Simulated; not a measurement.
# K3Ir: a trial structure relaxed, part 2 of 4

The task: take a trial cell of K3Ir to zero force and stress.

DFT PBE, scalar-relativistic, plane waves, PAW. Earlier steps stand in the parts before.

## Step 3: A loose first relaxation

input.yaml: that of step 2 with these lines changed.

```diff
@@ -23 +23,6 @@
   eigenvalues: true
+relax:
+  adjacent_minimum: "off"
+  f_tol: 0.04
+  max_steps: 70
+  cell: { stress_tol: 0.4 }
```

Run with:

```bash
$ dft run input.yaml --threads 1 --pin off --max-ram 2560MiB --backend cpu --events-out ev --progress --plain --runs-dir out
```

Log:

```text
Warning: RAYON_NUM_THREADS=1 ignored (pool sized by the plan → 1); use --threads N
Engine: dft, x86_64-unknown-linux-gnu
Pseudopotentials: kind: paw
Pseudopotential: K, paw, valence charge 9, recommended cutoff 420 eV (normal), K.paw
Pseudopotential: Ir, paw, valence charge 17, recommended cutoff 420 eV (normal), Ir.paw
Functional definition: PBE
  parameter kappa = 0.804
  parameter beta = 0.06672455060314922
  exchange = pbe_x(kappa = kappa, mu = beta*pi^2/3)
  correlation = pbe_c(beta = beta)
Crystal: 4 atoms, lattice volume = 212.836 Å³
Basis set: ecut = 420 eV, 4171 PW (Γ), exchange–correlation on 100×100×100 points (8 copies of the dense FFT grid, shifted against one another)
Bands: 27, of which v1, the nominal top of the filled ones, is band 22 counted from 1 (21 counted from 0)
Symmetry: 4 space group operations
Space group: C2/m (ITA 12), of the structure as read, at distance tolerance 6.0e-5 Å
k-points: 24 of 64
Non-local potential: K, projectors of the file, l = 0: 3, l = 1: 2, l = 2: 2
Non-local potential: Ir, projectors of the file, l = 0: 3, l = 1: 2, l = 2: 2, l = 3: 1
PAW form: soft (Blöchl's): semilocal exchange-correlation on the pseudo side does not see the compensation charge
PAW one-centre angular grid: K, 110 points (default); XC on 64 Gauss nodes
PAW one-centre angular grid: Ir, 590 points (default); XC on 64 Gauss nodes
Initial density: superposition of atomic densities (neutral atoms: chi_scale 0, normalization atom), corrected by the library's trained network
Initial wavefunctions: pseudopotential atomic-orbital guess
Functional: x = pbe(κ = 0.804, μ = 0.2195149727645171), c = pbe(β = 0.06672455060314922)
SCF iter   1: F=—  HF=-16544.180680 eV  |F-HF|=—  |Δ(HF+E_count)|=         —  Δρ=1.17e-2  dr2=8.39e-1  ethr=1.77e-3  ⟨swp⟩=6.7  Hψ=2865  notcnv=0
preconditioner: auto → Kerker (q_TF=auto, 2.098 Å⁻¹)  [metal: Δε(μ)=0.051 eV  Ē_g=2.190 eV  σ=0.100 eV  W_gap=0.28  n_scr=32 (ndim 8)  ℏωp=8.8 eV  f_vac=0.000  D(μ)=6.67/eV (n_scr^D=50)]
SCF iter   2: F=—  HF=-16544.143137 eV  |F-HF|=—  |Δ(HF+E_count)|=   3.75e-2  Δρ=5.29e-3  dr2=1.70e-1  ethr=1.77e-3  ⟨swp⟩=1.0  Hψ=840  notcnv=0
SCF iter   3: F=—  HF=-16544.134899 eV  |F-HF|=—  |Δ(HF+E_count)|=   8.24e-3  Δρ=2.74e-3  dr2=1.01e-2  ethr=3.87e-4  ⟨swp⟩=1.0  Hψ=642  notcnv=0
SCF iter   4: F=—  HF=-16544.133954 eV  |F-HF|=—  |Δ(HF+E_count)|=   9.44e-4  Δρ=8.48e-4  dr2=1.44e-3  ethr=2.31e-5  ⟨swp⟩=1.4  Hψ=652  notcnv=0
SCF iter   5: F=—  HF=-16544.133949 eV  |F-HF|=—  |Δ(HF+E_count)|=   5.53e-6  Δρ=2.74e-4  dr2=4.56e-4  ethr=3.26e-6  ⟨swp⟩=1.1  Hψ=645  notcnv=0
SCF iter   6: F=—  HF=-16544.133910 eV  |F-HF|=—  |Δ(HF+E_count)|=   3.86e-5  Δρ=4.37e-4  dr2=2.56e-4  ethr=1.04e-6  ⟨swp⟩=2.0  Hψ=763  notcnv=0
SCF iter   7: F=—  HF=-16544.133864 eV  |F-HF|=—  |Δ(HF+E_count)|=   4.64e-5  Δρ=1.96e-4  dr2=6.13e-5  ethr=5.82e-7  ⟨swp⟩=1.3  Hψ=651  notcnv=0
SCF iter   8: F=—  HF=-16544.133884 eV  |F-HF|=—  |Δ(HF+E_count)|=   2.05e-5  Δρ=1.06e-4  dr2=1.66e-5  ethr=1.39e-7  ⟨swp⟩=1.0  Hψ=644  notcnv=0
SCF iter   9: F=—  HF=-16544.133882 eV  |F-HF|=—  |Δ(HF+E_count)|=   2.74e-6  Δρ=2.17e-5  dr2=2.91e-6  ethr=3.77e-8  ⟨swp⟩=1.7  Hψ=660  notcnv=0
SCF iter  10: F=—  HF=-16544.133882 eV  |F-HF|=—  |Δ(HF+E_count)|=   9.02e-8  Δρ=8.00e-6  dr2=4.82e-7  ethr=6.61e-9  ⟨swp⟩=2.0  Hψ=761  notcnv=0
SCF iter  11: F=-16544.133882 eV  HF=-16544.133882 eV  |F-HF|=6.85e-8  |Δ(HF+E_count)|=   3.80e-8  Δρ=4.92e-6  dr2=9.74e-8  ethr=2.27e-10  ⟨swp⟩=6.5  Hψ=2477  notcnv=0
SCF 1 converged in 11 iterations: F = -16544.133882 eV  dr2 = 9.74e-8
relax step   1: F+E_penalty+E_count = -16544.13388153 eV  Δ(F+E_penalty+E_count) = +0.000e0 eV  max|allowed force component| = 5.296e-1 eV/Å  Δτ_max = 0.0000 Å  P = -2.248 GPa  Ω = 212.836 Å³  (11 SCF iters, dr2 threshold 1.00e-7 eV, accepted)
Crystal: 4 atoms, lattice volume = 197.810 Å³
Basis set: ecut = 420 eV, 3839 PW (Γ), exchange–correlation on 100×100×100 points (8 copies of the dense FFT grid, shifted against one another)
Initial density: handed on by an earlier stage of this run
Initial wavefunctions: those handed on with the density
iter 1 solved again at ethr=3.23e-4 eV; its pass at ethr=3.10e-3 eV (dr2=1.42e-1 eV) is discarded
SCF iter   1: F=—  HF=-16544.527890 eV  |F-HF|=—  |Δ(HF+E_count)|=         —  Δρ=6.11e-3  dr2=1.49e-1  ethr=3.23e-4  ⟨swp⟩=1.0  Hψ=3426  notcnv=0
preconditioner: auto → Kerker (q_TF=auto, 2.124 Å⁻¹)  [metal: Δε(μ)=0.022 eV  Ē_g=2.162 eV  σ=0.100 eV  W_gap=0.12  n_scr=32 (ndim 8)  ℏωp=9.1 eV  f_vac=0.000  D(μ)=8.21/eV (n_scr^D=62)]
SCF iter   2: F=—  HF=-16544.512132 eV  |F-HF|=—  |Δ(HF+E_count)|=   1.58e-2  Δρ=2.78e-3  dr2=3.48e-2  ethr=3.23e-4  ⟨swp⟩=1.0  Hψ=648  notcnv=0
SCF iter   3: F=—  HF=-16544.507566 eV  |F-HF|=—  |Δ(HF+E_count)|=   4.57e-3  Δρ=2.19e-3  dr2=8.03e-3  ethr=7.90e-5  ⟨swp⟩=2.5  Hψ=1019  notcnv=0
SCF iter   4: F=—  HF=-16544.506440 eV  |F-HF|=—  |Δ(HF+E_count)|=   1.13e-3  Δρ=7.58e-4  dr2=2.70e-3  ethr=1.82e-5  ⟨swp⟩=1.0  Hψ=648  notcnv=0
SCF iter   5: F=—  HF=-16544.505991 eV  |F-HF|=—  |Δ(HF+E_count)|=   4.49e-4  Δρ=3.23e-4  dr2=5.22e-4  ethr=6.13e-6  ⟨swp⟩=1.1  Hψ=655  notcnv=0
SCF iter   6: F=—  HF=-16544.505913 eV  |F-HF|=—  |Δ(HF+E_count)|=   7.80e-5  Δρ=3.28e-4  dr2=1.41e-4  ethr=1.19e-6  ⟨swp⟩=2.5  Hψ=943  notcnv=0
SCF iter   7: F=—  HF=-16544.505911 eV  |F-HF|=—  |Δ(HF+E_count)|=   1.93e-6  Δρ=6.92e-5  dr2=1.39e-5  ethr=3.20e-7  ⟨swp⟩=1.0  Hψ=648  notcnv=0
SCF iter   8: F=—  HF=-16544.505913 eV  |F-HF|=—  |Δ(HF+E_count)|=   1.71e-6  Δρ=2.49e-5  dr2=3.87e-6  ethr=3.15e-8  ⟨swp⟩=2.1  Hψ=785  notcnv=0
SCF iter   9: F=—  HF=-16544.505913 eV  |F-HF|=—  |Δ(HF+E_count)|=   3.15e-7  Δρ=1.50e-5  dr2=1.61e-6  ethr=8.80e-9  ⟨swp⟩=2.2  Hψ=805  notcnv=0
SCF iter  10: F=-16544.505913 eV  HF=-16544.505913 eV  |F-HF|=9.69e-8  |Δ(HF+E_count)|=   1.80e-7  Δρ=4.78e-6  dr2=1.51e-7  ethr=9.09e-10  ⟨swp⟩=3.3  Hψ=2194  notcnv=0
SCF 2 converged in 10 iterations: F = -16544.505913 eV  dr2 = 1.51e-7
relax step   2: F+E_penalty+E_count = -16544.50591260 eV  Δ(F+E_penalty+E_count) = -3.720e-1 eV  max|allowed force component| = 4.206e-1 eV/Å  Δτ_max = 0.1364 Å  P = -2.324 GPa  Ω = 197.810 Å³  energy of the carried Pulay correction = +4.180e-4 eV  (10 SCF iters, dr2 threshold 4.00e-7 eV, accepted)
Crystal: 4 atoms, lattice volume = 176.812 Å³
Basis set: ecut = 420 eV, 3467 PW (Γ), exchange–correlation on 100×100×100 points (8 copies of the dense FFT grid, shifted against one another)
iter 1 solved again at ethr=4.41e-4 eV; its pass at ethr=3.10e-3 eV (dr2=1.94e-1 eV) is discarded
SCF iter   1: F=—  HF=-16545.003105 eV  |F-HF|=—  |Δ(HF+E_count)|=         —  Δρ=8.19e-3  dr2=2.00e-1  ethr=4.41e-4  ⟨swp⟩=1.0  Hψ=3773  notcnv=0
preconditioner: auto → Kerker (q_TF=auto, 2.164 Å⁻¹)  [metal: Δε(μ)=0.005 eV  Ē_g=2.316 eV  σ=0.100 eV  W_gap=0.03  n_scr=32 (ndim 8)  ℏωp=9.7 eV  f_vac=0.000  D(μ)=6.58/eV (n_scr^D=54)]
SCF iter   2: F=—  HF=-16544.980655 eV  |F-HF|=—  |Δ(HF+E_count)|=   2.25e-2  Δρ=3.38e-3  dr2=3.68e-2  ethr=4.41e-4  ⟨swp⟩=1.0  Hψ=648  notcnv=0
SCF iter   3: F=—  HF=-16544.974498 eV  |F-HF|=—  |Δ(HF+E_count)|=   6.16e-3  Δρ=1.76e-3  dr2=9.12e-3  ethr=8.37e-5  ⟨swp⟩=2.2  Hψ=974  notcnv=0
SCF iter   4: F=—  HF=-16544.972972 eV  |F-HF|=—  |Δ(HF+E_count)|=   1.53e-3  Δρ=7.90e-4  dr2=3.68e-3  ethr=2.07e-5  ⟨swp⟩=1.0  Hψ=648  notcnv=0
SCF iter   5: F=—  HF=-16544.972387 eV  |F-HF|=—  |Δ(HF+E_count)|=   5.85e-4  Δρ=3.74e-4  dr2=4.71e-4  ethr=8.37e-6  ⟨swp⟩=1.1  Hψ=651  notcnv=0
SCF iter   6: F=—  HF=-16544.972344 eV  |F-HF|=—  |Δ(HF+E_count)|=   4.36e-5  Δρ=3.43e-4  dr2=1.18e-4  ethr=1.07e-6  ⟨swp⟩=2.1  Hψ=949  notcnv=0
SCF iter   7: F=—  HF=-16544.972360 eV  |F-HF|=—  |Δ(HF+E_count)|=   1.59e-5  Δρ=5.22e-5  dr2=8.31e-6  ethr=2.69e-7  ⟨swp⟩=1.1  Hψ=650  notcnv=0
SCF iter   8: F=—  HF=-16544.972363 eV  |F-HF|=—  |Δ(HF+E_count)|=   3.38e-6  Δρ=2.37e-5  dr2=2.66e-6  ethr=1.89e-8  ⟨swp⟩=2.0  Hψ=806  notcnv=0
SCF iter   9: F=-16544.972363 eV  HF=-16544.972363 eV  |F-HF|=1.79e-7  |Δ(HF+E_count)|=   6.58e-8  Δρ=6.87e-6  dr2=3.03e-7  ethr=9.09e-10  ⟨swp⟩=3.6  Hψ=2520  notcnv=0
SCF 3 converged in 9 iterations: F = -16544.972363 eV  dr2 = 3.03e-7
relax step   3: F+E_penalty+E_count = -16544.97236306 eV  Δ(F+E_penalty+E_count) = -4.665e-1 eV  max|allowed force component| = 2.921e-1 eV/Å  Δτ_max = 0.1753 Å  P = -2.142 GPa  Ω = 176.812 Å³  energy of the carried Pulay correction = +1.056e-3 eV  (9 SCF iters, dr2 threshold 4.00e-7 eV, accepted)
[... from here on, the SCF cycles and remarks between the steps are left out ...]
relax step   4: F+E_penalty+E_count = -16545.31890002 eV  Δ(F+E_penalty+E_count) = -3.465e-1 eV  max|allowed force component| = 2.390e-1 eV/Å  Δτ_max = 0.1715 Å  P = -1.482 GPa  Ω = 158.655 Å³  energy of the carried Pulay correction = +1.667e-3 eV  (9 SCF iters, dr2 threshold 4.00e-7 eV, accepted)
relax step   5: F+E_penalty+E_count = -16545.47013038 eV  Δ(F+E_penalty+E_count) = -1.512e-1 eV  max|allowed force component| = 2.341e-2 eV/Å  Δτ_max = 0.1945 Å  P = +0.052 GPa  Ω = 143.038 Å³  energy of the carried Pulay correction = +2.242e-3 eV  (6 SCF iters, dr2 threshold 4.00e-7 eV, accepted)
relax step   6: F+E_penalty+E_count = -16545.49724161 eV  Δ(F+E_penalty+E_count) = -2.711e-2 eV  max|allowed force component| = 8.060e-2 eV/Å  Δτ_max = 0.0351 Å  P = +0.188 GPa  Ω = 141.428 Å³  energy of the carried Pulay correction = +2.304e-3 eV  (7 SCF iters, dr2 threshold 4.00e-7 eV, accepted)
relax step   7: F+E_penalty+E_count = -16545.54029785 eV  Δ(F+E_penalty+E_count) = -4.306e-2 eV  max|allowed force component| = 1.452e-2 eV/Å  Δτ_max = 0.1486 Å  P = +0.572 GPa  Ω = 141.081 Å³  energy of the carried Pulay correction = +2.318e-3 eV  (8 SCF iters, dr2 threshold 4.00e-7 eV, accepted)
relax step   8: F+E_penalty+E_count = -16545.58793344 eV  Δ(F+E_penalty+E_count) = -4.764e-2 eV  max|allowed force component| = 3.183e-2 eV/Å  Δτ_max = 0.1109 Å  P = +0.306 GPa  Ω = 147.697 Å³  energy of the carried Pulay correction = +2.065e-3 eV  (6 SCF iters, dr2 threshold 4.00e-7 eV, accepted)
relax step   9: F+E_penalty+E_count = -16545.63312084 eV  Δ(F+E_penalty+E_count) = -4.519e-2 eV  max|allowed force component| = 6.214e-3 eV/Å  Δτ_max = 0.0962 Å  P = +0.233 GPa  Ω = 152.443 Å³  energy of the carried Pulay correction = +1.890e-3 eV  (7 SCF iters, dr2 threshold 4.00e-7 eV, accepted)
relax step  10: F+E_penalty+E_count = -16545.67769830 eV  Δ(F+E_penalty+E_count) = -4.458e-2 eV  max|allowed force component| = 2.942e-2 eV/Å  Δτ_max = 0.0627 Å  P = +0.037 GPa  Ω = 157.228 Å³  energy of the carried Pulay correction = +1.717e-3 eV  (6 SCF iters, dr2 threshold 4.00e-7 eV, accepted)
relax step  11: F+E_penalty+E_count = -16545.73356553 eV  Δ(F+E_penalty+E_count) = -5.587e-2 eV  max|allowed force component| = 7.096e-2 eV/Å  Δτ_max = 0.1090 Å  P = +0.183 GPa  Ω = 160.109 Å³  energy of the carried Pulay correction = +1.616e-3 eV  (7 SCF iters, dr2 threshold 4.00e-7 eV, accepted)
relax step  12: F+E_penalty+E_count = -16545.79651291 eV  Δ(F+E_penalty+E_count) = -6.295e-2 eV  max|allowed force component| = 8.839e-2 eV/Å  Δτ_max = 0.0048 Å  P = -0.199 GPa  Ω = 162.133 Å³  energy of the carried Pulay correction = +1.545e-3 eV  (8 SCF iters, dr2 threshold 4.00e-7 eV, accepted)
relax step  13: F+E_penalty+E_count = -16545.87011775 eV  Δ(F+E_penalty+E_count) = -7.360e-2 eV  max|allowed force component| = 4.493e-2 eV/Å  Δτ_max = 0.0933 Å  P = -0.046 GPa  Ω = 161.870 Å³  energy of the carried Pulay correction = +1.555e-3 eV  (10 SCF iters, dr2 threshold 4.00e-7 eV, accepted)
relax step  14: F+E_penalty+E_count = -16545.93608924 eV  Δ(F+E_penalty+E_count) = -6.597e-2 eV  max|allowed force component| = 4.119e-2 eV/Å  Δτ_max = 0.0432 Å  P = -0.116 GPa  Ω = 158.598 Å³  energy of the carried Pulay correction = +1.669e-3 eV  (10 SCF iters, dr2 threshold 4.00e-7 eV, accepted)
relax step  15: F+E_penalty+E_count = -16545.95957363 eV  Δ(F+E_penalty+E_count) = -2.348e-2 eV  max|allowed force component| = 1.418e-2 eV/Å  Δτ_max = 0.0241 Å  P = +0.045 GPa  Ω = 152.456 Å³  energy of the carried Pulay correction = +1.889e-3 eV  (12 SCF iters, dr2 threshold 4.00e-7 eV, accepted)
relax step  16: F+E_penalty+E_count = -16545.94911920 eV  Δ(F+E_penalty+E_count) = +1.045e-2 eV  max|allowed force component| = 3.331e-2 eV/Å  Δτ_max = 0.0562 Å  P = +0.524 GPa  Ω = 151.013 Å³  energy of the carried Pulay correction = +1.942e-3 eV  (11 SCF iters, rejected (line search))
relax step  17: F+E_penalty+E_count = -16545.96184319 eV  Δ(F+E_penalty+E_count) = -2.270e-3 eV  max|allowed force component| = 1.179e-2 eV/Å  Δτ_max = 0.0236 Å  P = -0.052 GPa  Ω = 154.227 Å³  energy of the carried Pulay correction = +1.825e-3 eV  (10 SCF iters, accepted)
relax step  18: F+E_penalty+E_count = -16546.01497736 eV  Δ(F+E_penalty+E_count) = -5.313e-2 eV  max|allowed force component| = 1.123e-2 eV/Å  Δτ_max = 0.0000 Å  P = +0.454 GPa  Ω = 154.227 Å³  stress off target by 1.42e0 GPa  SCF on the basis re-selected at this cell (its energy is not comparable with the rows above)  (9 SCF iters)
relax step  19: F+E_penalty+E_count = -16546.03979724 eV  Δ(F+E_penalty+E_count) = -2.482e-2 eV  max|allowed force component| = 3.003e-2 eV/Å  Δτ_max = 0.0179 Å  P = +0.321 GPa  Ω = 155.681 Å³  energy of the carried Pulay correction = -2.139e-5 eV  (8 SCF iters, dr2 threshold 4.00e-7 eV, accepted)
relax step  20: F+E_penalty+E_count = -16546.06730540 eV  Δ(F+E_penalty+E_count) = -2.751e-2 eV  max|allowed force component| = 4.794e-2 eV/Å  Δτ_max = 0.0550 Å  P = +0.320 GPa  Ω = 158.134 Å³  energy of the carried Pulay correction = -6.948e-5 eV  (7 SCF iters, dr2 threshold 4.00e-7 eV, accepted)
relax step  21: F+E_penalty+E_count = -16546.08507052 eV  Δ(F+E_penalty+E_count) = -1.777e-2 eV  max|allowed force component| = 6.006e-2 eV/Å  Δτ_max = 0.0176 Å  P = +0.057 GPa  Ω = 159.953 Å³  energy of the carried Pulay correction = -6.376e-5 eV  (10 SCF iters, dr2 threshold 4.00e-7 eV, accepted)
relax step  22: F+E_penalty+E_count = -16546.08835363 eV  Δ(F+E_penalty+E_count) = -3.283e-3 eV  max|allowed force component| = 2.418e-2 eV/Å  Δτ_max = 0.0695 Å  P = -0.032 GPa  Ω = 164.610 Å³  energy of the carried Pulay correction = -2.426e-4 eV  (9 SCF iters, dr2 threshold 2.25e-7 eV, accepted)
Basis set: ecut = 420 eV, 3163 PW (Γ), exchange–correlation on 144×144×80 points (8 copies of the dense FFT grid, shifted against one another)
iter 1 solved again at ethr=7.66e-7 eV; its pass at ethr=3.10e-3 eV (dr2=3.37e-4 eV) is discarded
SCF iter   1: F=—  HF=-16546.088967 eV  |F-HF|=—  |Δ(HF+E_count)|=         —  Δρ=2.69e-4  dr2=1.93e-5  ethr=7.66e-7  ⟨swp⟩=2.7  Hψ=4437  notcnv=0
preconditioner: auto → LDOS  [metal: Δε(μ)=0.010 eV  Ē_g=11.393 eV  σ=0.100 eV  W_gap=0.06  n_scr=24 (ndim 8)  ℏωp=15.9 eV  f_vac=0.098  D(μ)=7.96/eV (n_scr^D=70)  β→1.0]
SCF iter   2: F=—  HF=-16546.090256 eV  |F-HF|=—  |Δ(HF+E_count)|=   1.29e-3  Δρ=8.53e-5  dr2=2.78e-5  ethr=4.38e-8  ⟨swp⟩=2.0  Hψ=1152  notcnv=0
SCF iter   3: F=—  HF=-16546.090254 eV  |F-HF|=—  |Δ(HF+E_count)|=   1.39e-6  Δρ=5.18e-5  dr2=2.15e-6  ethr=4.38e-8  ⟨swp⟩=1.2  Hψ=653  notcnv=0
SCF iter   4: F=—  HF=-16546.090235 eV  |F-HF|=—  |Δ(HF+E_count)|=   1.98e-5  Δρ=3.87e-5  dr2=2.14e-6  ethr=4.89e-9  ⟨swp⟩=2.0  Hψ=681  notcnv=0
SCF iter   5: F=—  HF=-16546.090235 eV  |F-HF|=—  |Δ(HF+E_count)|=   8.99e-7  Δρ=1.34e-5  dr2=4.55e-7  ethr=4.87e-9  ⟨swp⟩=1.0  Hψ=648  notcnv=0
SCF iter   6: F=—  HF=-16546.090236 eV  |F-HF|=—  |Δ(HF+E_count)|=   8.65e-8  Δρ=1.93e-6  dr2=7.33e-9  ethr=1.03e-9  ⟨swp⟩=1.0  Hψ=648  notcnv=0
SCF iter   7: F=-16546.090236 eV  HF=-16546.090236 eV  |F-HF|=2.80e-10  |Δ(HF+E_count)|=   2.60e-9  Δρ=4.20e-7  dr2=9.71e-10  ethr=5.82e-12  ⟨swp⟩=4.0  Hψ=1973  notcnv=0
SCF 23 converged in 7 iterations: F = -16546.090236 eV  dr2 = 9.71e-10
relax step  23: F+E_penalty+E_count = -16546.09023557 eV  Δ(F+E_penalty+E_count) = -1.882e-3 eV  max|allowed force component| = 2.430e-2 eV/Å  Δτ_max = 0.0000 Å  P = -0.000 GPa  Ω = 164.610 Å³  stress off target by 4.51e-2 GPa  SCF on the basis re-selected at this cell (its energy is not comparable with the rows above)  (7 SCF iters)
basis re-selected at this cell: Δ(F+E_penalty+E_count) = -1.882e-3 eV, ΔP = +0.032 GPa vs the last step (what re-selecting the basis moved, of the pressure what is left beyond the Pulay correction that the steps carried, after the strain that the cell walked since its last selection, with what the two solves' SCF thresholds leave and, on support functions, any second-order correction that the steps lacked; it is no measure of the basis error at this ecutwfc). The dense FFT grid was sized anew with the basis: this SCF ran on 72×72×40 points, the steps before it on 60×60×40, so part of this shift can come from that change (see relax.cell in the input reference). This SCF's stress stands 4.51e-2 GPa from its target on what of the cell is left free (relax.cell.stress_tol is 4.00e-1 GPa) and its largest allowed force component is 2.43e-2 eV/Å (relax.f_tol is 4.00e-2 eV/Å): within both
SCF converged after 7 iterations
Free energy (F): -16546.090236 eV
Harris-Foulkes:  -16546.090236 eV  (|F-HF|=2.80e-10)
Internal energy: -16546.050496 eV  (E = F + TS)
E sigma→0 (E₀):  -16546.070366 eV
Entropy (-TS):   -0.039740 eV (-9.935 meV/atom)
Fermi energy:    4.928121 eV
--- Per-component energies (eV) ---
  E_band       = -727.345187
  E_kinetic    = 1384.190511
  E_local      = -6040.796806  (includes V_loc(G=0)·N_el)
  E_nonlocal   = 115.389616
  E_hartree    = 2462.216217
  E_xc         = -670.095666
  E_vxc        = -790.147152  (∫ρ·V_xc dr)
  E_paw        = -11570.065387  (= ΣΔE_a)
  E_vpaw       = -320.412407  (= ΣTr[D̂ρ^β])
  E_aug_tail   = 0.000051  (compensation charges beyond the density's cutoff)
  E_ewald      = -2226.889031
  E_smearing   = -0.039740  (= −TS)
  E_closure    = 0.000000  (closes the sum)
  Σ components = -16546.090236   (vs F -16546.090236, Δ=0.00e0)
--- Forces (eV/Å), atoms counted from 1 ---
  atom   1  K      0.02430198     0.00000000    -0.00018677
  atom   2  K      0.00000000     0.00000000     0.00000000
  atom   3  K     -0.02430198     0.00000000     0.00018677
  atom   4  Ir     0.00000000     0.00000000     0.00000000
  max |Σ_I F_I| component: 3.47e-18 eV/Å
--- Stress (GPa, compression-positive) ---
        0.028961       0.000000       0.009445
        0.000000       0.013738       0.000000
        0.009445       0.000000      -0.043873
  P = ⅓ Tr σ = -0.0004 GPa (-0.004 kbar)
--- Band table (eV; the first three rows and the last of 24) ---
  k-point 0: bands = ["-85.6770", "-42.7746", "-42.4561", "-42.4348", "-26.9933", "-26.9909", "-26.2966", "-10.4978", "-10.4844", "-10.4167", "-10.3754", "-9.8625", "-9.8451", "-9.8429", "-9.6666", "-9.1461", "0.7613", "2.6891", "3.5760", "3.6096", "4.2237", "4.7171", "4.9542", "4.9571", "6.7952", "6.8100", "7.0863"]
  k-point 1: bands = ["-85.6770", "-42.7746", "-42.4561", "-42.4348", "-26.9929", "-26.9912", "-26.2962", "-10.5009", "-10.4891", "-10.4129", "-10.3775", "-9.8622", "-9.8448", "-9.8431", "-9.6800", "-9.1467", "0.9488", "2.8461", "3.6166", "3.7366", "4.1903", "4.9550", "4.9833", "5.0783", "5.6277", "5.8587", "7.7238"]
  k-point 2: bands = ["-85.6770", "-42.7746", "-42.4561", "-42.4348", "-26.9923", "-26.9917", "-26.2958", "-10.5012", "-10.4947", "-10.4080", "-10.3830", "-9.8617", "-9.8443", "-9.8436", "-9.6931", "-9.1473", "1.1469", "3.1314", "3.6286", "4.0040", "4.1713", "4.7862", "4.9321", "4.9557", "5.0100", "6.1067", "7.0543"]
  k-point 23: bands = ["-85.6770", "-42.7746", "-42.4561", "-42.4348", "-26.9924", "-26.9916", "-26.2958", "-10.5011", "-10.4947", "-10.4095", "-10.3816", "-9.8617", "-9.8444", "-9.8435", "-9.6931", "-9.1473", "1.1464", "3.1298", "3.6284", "4.0032", "4.1782", "4.7883", "4.9292", "4.9557", "5.0100", "6.1025", "7.0605"]
--- Relaxed structure (21 steps of the walk, 20 accepted, 2 SCFs on fresh bases) ---
  F+E_penalty+E_count = -16546.09023557 eV   max|allowed force component| = 2.430e-2 eV/Å   (the final SCF, on the basis selected at the relaxed cell)
  cell:  # Å, volume = 164.6100 Å³
    - [9.716498359838436, -1.5135375240197333, -0.006671050756908392]
    - [9.716498359838436, 1.5135375240197333, -0.006671050756908184]
    - [-1.773497370090725, 3.559283359329568e-16, 5.5978044489217345]
  atoms:
    - { symbol: K, position: [0.6532974842881154, 0.6532974842881154, 0.15531914420411352] }
    - { symbol: K, position: [0.5, 0.5, 0.49999999999999994] }
    - { symbol: K, position: [0.3467025157118844, 0.34670251571188426, 0.8446808557958865] }
    - { symbol: Ir, position: [1.1788277687043288e-18, 1.1788277687043288e-18, 3.613624212508586e-19] }
```

Wall time 1.7 min (1 thread of Intel Xeon 6975P-C (Granite Rapids), shared host); peak memory 0.59 GiB.

Step by step:

```csv
step,energy from step 1 (eV/cell),largest force component (eV/Å),pressure (GPa),volume (Å³)
1,0.0000,0.5296,-2.25,212.84
2,-0.3720,0.4206,-2.32,197.81
3,-0.8385,0.2921,-2.14,176.81
4,-1.1850,0.2390,-1.48,158.65
5,-1.3362,0.0234,0.05,143.04
6,-1.3634,0.0806,0.19,141.43
7,-1.4064,0.0145,0.57,141.08
8,-1.4541,0.0318,0.31,147.70
9,-1.4992,0.0062,0.23,152.44
10,-1.5438,0.0294,0.04,157.23
11,-1.5997,0.0710,0.18,160.11
12,-1.6626,0.0884,-0.20,162.13
13,-1.7362,0.0449,-0.05,161.87
14,-1.8022,0.0412,-0.12,158.60
15,-1.8257,0.0142,0.04,152.46
16,-1.8152,0.0333,0.52,151.01
17,-1.8280,0.0118,-0.05,154.23
18,-1.8811,0.0112,0.45,154.23
19,-1.9059,0.0300,0.32,155.68
20,-1.9334,0.0479,0.32,158.13
21,-1.9512,0.0601,0.06,159.95
22,-1.9545,0.0242,-0.03,164.61
23,-1.9564,0.0243,0.00,164.61
```

Step 1 is the start. Steps 18, 23 each repeat the geometry before them on a plane-wave basis chosen anew, so the energy can jump there without any move. Step 16 was tried and not accepted.

Lengths and angles in the start's conventional setting:

|  | before | after | change |
| --- | --- | --- | --- |
| a (Å) | 14.002 | 19.433 | +38.8 % |
| b (Å) | 4.222 | 3.027 | -28.3 % |
| c (Å) | 7.312 | 5.872 | -19.7 % |
| β (°) | 100.02 | 107.62 | +7.6 % |
| volume (Å³/atom) | 53.21 | 41.15 | -22.7 % |
| shortest distance (Å) | 4.222 | 3.027 | -28.3 % |
| space group (0.01 Å) | C2/m | C2/m | same |

Forces and stress were held to the start's 4 operations: a distortion of lower symmetry was not tested.

(Part 2 of 4 ends here.)
